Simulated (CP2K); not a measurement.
# PM6 run of C2H3BClFO2 (SMILES CC(=O)OB(F)Cl)

Aim: the energy difference between two shapes of C2H3BClFO2 at PM6, from 2 runs. 

The calculation is run with CP2K 2026.2.

1 further run of the same task is left out (it didn't finish).

**1. The structure to begin with**

C2H3BClFO2 has 10 atoms, charge 0, and is taken as a singlet. SMILES: `CC(=O)OB(F)Cl`. The shape comes from a force field and isn't a relaxed structure. This is one conformer, not always the lowest.

Bond lengths: C1–C2 1.528 Å, C2–O3 1.281 Å, C2–O4 1.437 Å, O4–B5 1.466 Å, B5–F6 1.442 Å, B5–Cl7 1.873 Å, C1–H8 1.107 Å, C1–H9 1.033 Å, C1–H10 1.123 Å. Some angles: C1–C2–O3 119.9°, C1–C2–O4 118.6°, O3–C2–O4 121.2°, C2–O4–B5 122.9°, O4–B5–F6 123.7°, O4–B5–Cl7 117.7°, F6–B5–Cl7 118.5°, C2–C1–H8 104.9°, C2–C1–H9 110.2°, C2–C1–H10 107.7°.

**2. Energy and gradient at PM6**

The input, job.inp:

```
&GLOBAL
 PROJECT job
 RUN_TYPE ENERGY_FORCE
 PRINT_LEVEL MEDIUM
&END GLOBAL
&FORCE_EVAL
 METHOD QS
 &DFT
  CHARGE 0
  MULTIPLICITY 1
  &QS
   METHOD PM6
   EPS_DEFAULT 1.0E-10
   &SE
    &COULOMB
     CUTOFF [angstrom] 50
     RC_RANGE [angstrom] 0
    &END COULOMB
    &EXCHANGE
     CUTOFF [angstrom] 50
     RC_RANGE [angstrom] 0
    &END EXCHANGE
   &END SE
  &END QS
  &POISSON
   PERIODIC NONE
   POISSON_SOLVER ANALYTIC
  &END POISSON
  &SCF
   SCF_GUESS ATOMIC
   EPS_SCF 1.0E-07
   MAX_SCF 150
   ADDED_MOS 4
   &DIAGONALIZATION
    ALGORITHM STANDARD
   &END DIAGONALIZATION
   &MIXING
    METHOD DIRECT_P_MIXING
    ALPHA 0.4
   &END MIXING
  &END SCF
  &PRINT
   &MOMENTS
    PERIODIC F
    REFERENCE COM
    MAX_MOMENT 1
   &END MOMENTS
   &MO ON
    ENERGIES T
    OCCUPATION_NUMBERS T
    NDIGITS 6
    &EACH
     QS_SCF 0
    &END EACH
    ADD_LAST NUMERIC
   &END MO
   &HIRSHFELD OFF
   &END HIRSHFELD
  &END PRINT
 &END DFT
 &SUBSYS
  &CELL
   ABC [angstrom] 18.6 21.4 19.3
   PERIODIC NONE
  &END CELL
  &COORD
   UNIT bohr
   C     -0.7065686    -3.3820428    -0.0205980
   C     -0.4157397    -0.5926181    -0.7114819
   O     -0.9803899     0.1645951    -2.9409808
   O      0.7388829     1.0780888     1.0915058
   B      1.1000096     3.7836096     0.6213419
   F      0.5363043     4.9949241    -1.7540438
   Cl     2.4848009     5.7364526     3.2285971
   H     -2.4676044    -3.9899677    -0.9733979
   H      0.8556680    -4.3887000    -0.6154838
   H     -0.9883268    -3.5010956     2.0802105
  &END COORD
  &TOPOLOGY
   &CENTER_COORDINATES
   &END CENTER_COORDINATES
  &END TOPOLOGY
 &END SUBSYS
 &PRINT
  &FORCES ON
  &END FORCES
 &END PRINT
&END FORCE_EVAL
```

The run is started by

```sh
OMP_NUM_THREADS=1 cp2k.psmp -i job.inp > job.out 2>&1
```

Output:

```text
CP2K| version string:                                       CP2K version 2026.2
[...]
 GLOBAL| Method name                                                        CP2K
[...]
 GLOBAL| Run type                                                   ENERGY_FORCE
[...]
                             - Atoms:                                         10
[...]
                             - Spherical basis functions:                     36
[...]
 Number of electrons:                                                         40
[...]
     1 P_Mix/Diag. 0.40E+00    0.0     0.81933047       -53.4382273201 -5.34E+01
[...]
    22 DIIS/Diag.  0.72E-07    0.0     0.00000007       -60.7472226963 -1.42E-14
  *** SCF run converged in    22 steps ***
  Core-core repulsion energy [eV]:                           3421.23372683666503
  Core Hamiltonian energy [eV]:                             -2733.31925177916764
  Two-electron integral energy [eV]:                        -4681.86094013452112
  Electronic energy [eV]:                                   -5074.24972184642775
  Total energy [eV]:                                        -1653.01599500976317
  Atomic reference energy [eV]:                              1643.72739209796146
  Heat of formation [kcal/mol]:                              -214.20028871017183
[...]
 SE_DIPOLE| Moment [Debye]          0.51993416       3.25966494      -1.76567006
 SE_DIPOLE| Derivative [a.u.]       0.00000000       0.00000000       0.00000000
 ENERGY| Total FORCE_EVAL ( QS ) energy [hartree]            -60.747222696338042
 FORCES| Atomic forces [hartree/bohr]
 FORCES|   Atom     x               y               z               |f|
 FORCES|      1 -2.72232926E-02  6.17796718E-02  2.74151839E-02   7.28658206E-02
 FORCES|      2 -4.08060068E-03  3.30705446E-02 -8.92840994E-02   9.52993317E-02
 FORCES|      3  2.63285641E-02 -2.23513014E-02  1.07743504E-01   1.13143434E-01
 FORCES|      4 -1.63413874E-02  1.93264330E-02 -3.46566235E-02   4.29142577E-02
 FORCES|      5 -3.67391395E-03  1.26531800E-02 -3.05984403E-02   3.33146387E-02
 FORCES|      6  1.71257019E-02 -3.92209394E-02  7.64168644E-02   8.75848670E-02
 FORCES|      7 -2.22324323E-02 -3.22547311E-02 -4.04394665E-02   5.63027457E-02
 FORCES|      8  2.70899456E-03 -6.52810905E-03  9.54163594E-04   7.13199043E-03
 FORCES|      9  2.43300386E-02 -1.99502173E-02 -8.40455783E-03   3.25668319E-02
 FORCES|     10  3.05832768E-03 -6.52453127E-03 -9.14652844E-03   1.16439623E-02
 FORCES| Sum    -2.49800181E-16 -1.16573418E-15 -1.45716772E-15
 FORCES| Total atomic force                                       1.88273048E-15
[...]
```

Run time: 0.89 s. Hardware: 1 thread of Intel Xeon 6975P-C (Granite Rapids), shared host; peak memory 0.19 GiB.

**3. The distorted shape, same level**

The input, molecule.inp:

```
&GLOBAL
    PROJECT molecule
    RUN_TYPE ENERGY_FORCE
    PRINT_LEVEL MEDIUM
&END

&FORCE_EVAL
    METHOD Quickstep
    &DFT
        CHARGE 0
        MULTIPLICITY 1
        # Quickstep
        &QS
            METHOD PM6
            EPS_DEFAULT 1.0E-10
            &SE
                &COULOMB
                    CUTOFF [angstrom] 50
                    RC_RANGE [angstrom] 0
                &END
                &EXCHANGE
                    CUTOFF [angstrom] 50
                    RC_RANGE [angstrom] 0
                &END
            &END
        &END
        &POISSON
            PERIODIC NONE
            POISSON_SOLVER ANALYTIC
        &END
        # self-consistent field
        &SCF
            SCF_GUESS ATOMIC
            EPS_SCF 1.0E-07
            MAX_SCF 150
            ADDED_MOS 4
            &DIAGONALIZATION
                ALGORITHM STANDARD
            &END
            &MIXING
                METHOD DIRECT_P_MIXING
                ALPHA 0.4
            &END
        &END
        # extra output
        &PRINT
            &MOMENTS
                PERIODIC F
                REFERENCE COM
                MAX_MOMENT 1
            &END
            &MO ON
                ENERGIES T
                OCCUPATION_NUMBERS T
                NDIGITS 6
                &EACH
                    QS_SCF 0
                &END
                ADD_LAST NUMERIC
            &END
            &HIRSHFELD OFF
            &END
        &END
    &END
    # atoms, cell and kinds
    &SUBSYS
        # vacuum box
        &CELL
            ABC [angstrom] 18.9 21.3 19.2
            PERIODIC NONE
        &END
        &COORD
            UNIT bohr
            C     -0.7451965    -3.5867588     0.0626312
            C     -0.4886473    -0.5798190    -0.5581401
            O     -1.0314598     0.2221902    -2.7753878
            O      0.6594521     1.1712371     1.1231549
            B      0.8872283     3.8436028     0.7435146
            F      0.3893800     4.8820791    -1.7427716
            Cl     2.6152411     5.8000514     3.3446055
            H     -2.8249894    -4.1132421    -0.9864276
            H      1.0193258    -4.2268827    -0.6432571
            H     -0.8240151    -3.3338775     2.0395001
        &END
        &TOPOLOGY
            &CENTER_COORDINATES
            &END
        &END
    &END
    &PRINT
        &FORCES ON
        &END
    &END
&END
```

The run is started by

```sh
OMP_NUM_THREADS=1 cp2k.psmp -i molecule.inp > molecule.out 2>&1
```

Output:

```text
CP2K| version string:                                       CP2K version 2026.2
[...]
 GLOBAL| Method name                                                        CP2K
[...]
 GLOBAL| Run type                                                   ENERGY_FORCE
[...]
                             - Atoms:                                         10
[...]
                             - Spherical basis functions:                     36
[...]
 Number of electrons:                                                         40
[...]
     1 P_Mix/Diag. 0.40E+00    0.0     0.80813508       -53.5135361058 -5.35E+01
[...]
    22 DIIS/Diag.  0.29E-07    0.0     0.00000005       -60.7033838457  1.28E-13
  *** SCF run converged in    22 steps ***
  Core-core repulsion energy [eV]:                           3407.16296956047427
  Core Hamiltonian energy [eV]:                             -2731.99169819903727
  Two-electron integral energy [eV]:                        -4653.98870115788213
  Electronic energy [eV]:                                   -5058.98604877797879
  Total energy [eV]:                                        -1651.82307921750407
  Atomic reference energy [eV]:                              1643.72739209796146
  Heat of formation [kcal/mol]:                              -186.69099484379359
[...]
 SE_DIPOLE| Moment [Debye]          1.20104736       3.48163576      -1.54187966
 SE_DIPOLE| Derivative [a.u.]       0.00000000       0.00000000       0.00000000
 ENERGY| Total FORCE_EVAL ( QS ) energy [hartree]            -60.703383845710491
 FORCES| Atomic forces [hartree/bohr]
 FORCES|   Atom     x               y               z               |f|
 FORCES|      1 -4.91466976E-02  9.67982980E-02 -2.94528206E-02   1.12484563E-01
 FORCES|      2 -1.20383856E-02  2.08478728E-02 -1.07667604E-01   1.10326196E-01
 FORCES|      3  2.05899415E-02 -3.15975870E-02  1.04184149E-01   1.10800226E-01
 FORCES|      4 -1.67770900E-02  5.65901347E-03 -1.05544733E-02   2.06129107E-02
 FORCES|      5  1.83966448E-02  1.91426204E-02 -3.96624688E-02   4.77282713E-02
 FORCES|      6  1.45950292E-02 -2.96732382E-02  8.68200311E-02   9.29044334E-02
 FORCES|      7 -3.66509882E-02 -3.84982928E-02 -5.08087975E-02   7.35319481E-02
 FORCES|      8  6.30794164E-02  5.54581966E-03  2.89115196E-02   6.96106662E-02
 FORCES|      9  3.75502175E-03 -2.23720637E-02 -6.69523641E-03   2.36523913E-02
 FORCES|     10 -5.80289236E-03 -2.58524427E-02  2.49257007E-02   3.63773681E-02
 FORCES| Sum    -6.93889390E-17  1.16573418E-15 -6.93889390E-17
 FORCES| Total atomic force                                       1.16985718E-15
[...]
```

Run time: 0.84 s. Hardware: 1 thread of Intel Xeon 6975P-C (Granite Rapids), shared host; peak memory 0.19 GiB.

**4. Results**

At PM6:

```
                                                  quantity            value
                                 first shape: total energy     -60.74722 Eh
                                first shape: dipole moment           3.74 D
                                  first shape: HOMO energy        -11.36 eV
                                  first shape: LUMO energy         -1.20 eV
                                first shape: HOMO–LUMO gap         10.16 eV
    first shape: heat of formation at this unrelaxed shape  -214.2 kcal/mol
                     first shape: largest force on an atom       5.818 eV/Å
                             distorted shape: total energy     -60.70338 Eh
                            distorted shape: dipole moment           3.99 D
                              distorted shape: HOMO energy        -11.24 eV
                              distorted shape: LUMO energy         -1.47 eV
                            distorted shape: HOMO–LUMO gap          9.77 eV
distorted shape: heat of formation at this unrelaxed shape  -186.7 kcal/mol
                 distorted shape: largest force on an atom       5.784 eV/Å
                    energy change with the atoms displaced         1.193 eV
```

**Reading.** With the atoms displaced the energy rises by 1.19 eV (115 kJ/mol). The first shape isn't relaxed at this level, so the change isn't measured from a minimum. The largest force (first shape) is 5.82 eV/Å: the shape isn't a stationary point for this species at this level.
